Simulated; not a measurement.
What does this script print? It uses the DFT code, driven from Python.

Script `ch7bgese.py`:
```python
"""X-H bond energies of CH7BGeSe without relaxation."""

import dft as az


def energy_of(molecule, charge=0, unpaired=0):
    calc = molecule.calculation().basis(gaussian="def2-TZVP").functional("cam_b3lyp")
    if charge:
        calc = calc.charge(charge)
    if unpaired:
        calc = calc.spin("collinear", total=unpaired)
    return calc.run(threads=1, pin="off").report["free_energy_ev"]

def without(molecule, index):
    rest = az.Crystal.molecule()
    for i, site in enumerate(molecule.cartesian_sites):
        if i != index:
            rest = rest.atom(site.symbol, site.position_ang)
    return rest


def main() -> None:
    geometry_ang = [
        ("C", (-0.1056, 1.2817, -0.8604)),
        ("B", (-0.4231, -0.0934, -0.2108)),
        ("Ge", (0.5685, -0.6334, 1.4296)),
        ("Se", (-1.687, -1.3449, -1.0197)),
        ("H", (0.9134, 1.3928, -1.1903)),
        ("H", (-0.3863, 2.1419, -0.1402)),
        ("H", (-0.7698, 1.4553, -1.7639)),
        ("H", (0.1976, -2.0385, 1.8712)),
        ("H", (0.3104, 0.3906, 2.6248)),
        ("H", (2.1215, -0.634, 1.1542)),
        ("H", (-0.6742, -1.9749, -1.8739)),
    ]
    system = az.Crystal.molecule()
    for symbol, xyz in geometry_ang:
        system = system.atom(symbol, xyz)

    whole = energy_of(system, 0)
    hydrogen = energy_of(az.Crystal.molecule().atom("H", (0, 0, 0)), 0, 1)
    print(f"E(molecule) = {whole:.5f} eV, E(H) = {hydrogen:.5f} eV")
    for index in [6, 9, 10]:
        radical = energy_of(without(system, index), 0, 1)
        print(f"H{index}: homolysis {96.485332 * (radical + hydrogen - whole):.1f} kJ/mol")
        anion = energy_of(without(system, index), -1)
        print(f"H{index}: loss of a proton {96.485332 * (anion - whole):.1f} kJ/mol")


if __name__ == "__main__":
    main()
```

```console
$ python ch7bgese.py
E(molecule) = -123700.84885 eV, E(H) = -13.57334 eV
H6: homolysis 458.4 kJ/mol
H6: loss of a proton 1697.9 kJ/mol
H9: homolysis 342.5 kJ/mol
H9: loss of a proton 1496.9 kJ/mol
H10: homolysis 254.0 kJ/mol
H10: loss of a proton 1329.5 kJ/mol
```

Caveats:
- Total energies depend on the basis set; only differences at equal settings carry meaning.
- The geometry is a force-field or estimated start, not a minimum of this method, and the basis set is short of its limit. All parts are taken at fixed geometry, without zero-point energy.
- The spin-orbit lowering of heavy atoms is left out.
- Anions want diffuse functions, which this basis lacks.
- It ran for 4.5 min on 1 thread of Arm Neoverse N1 (shared host), peak memory 0.95 GiB.
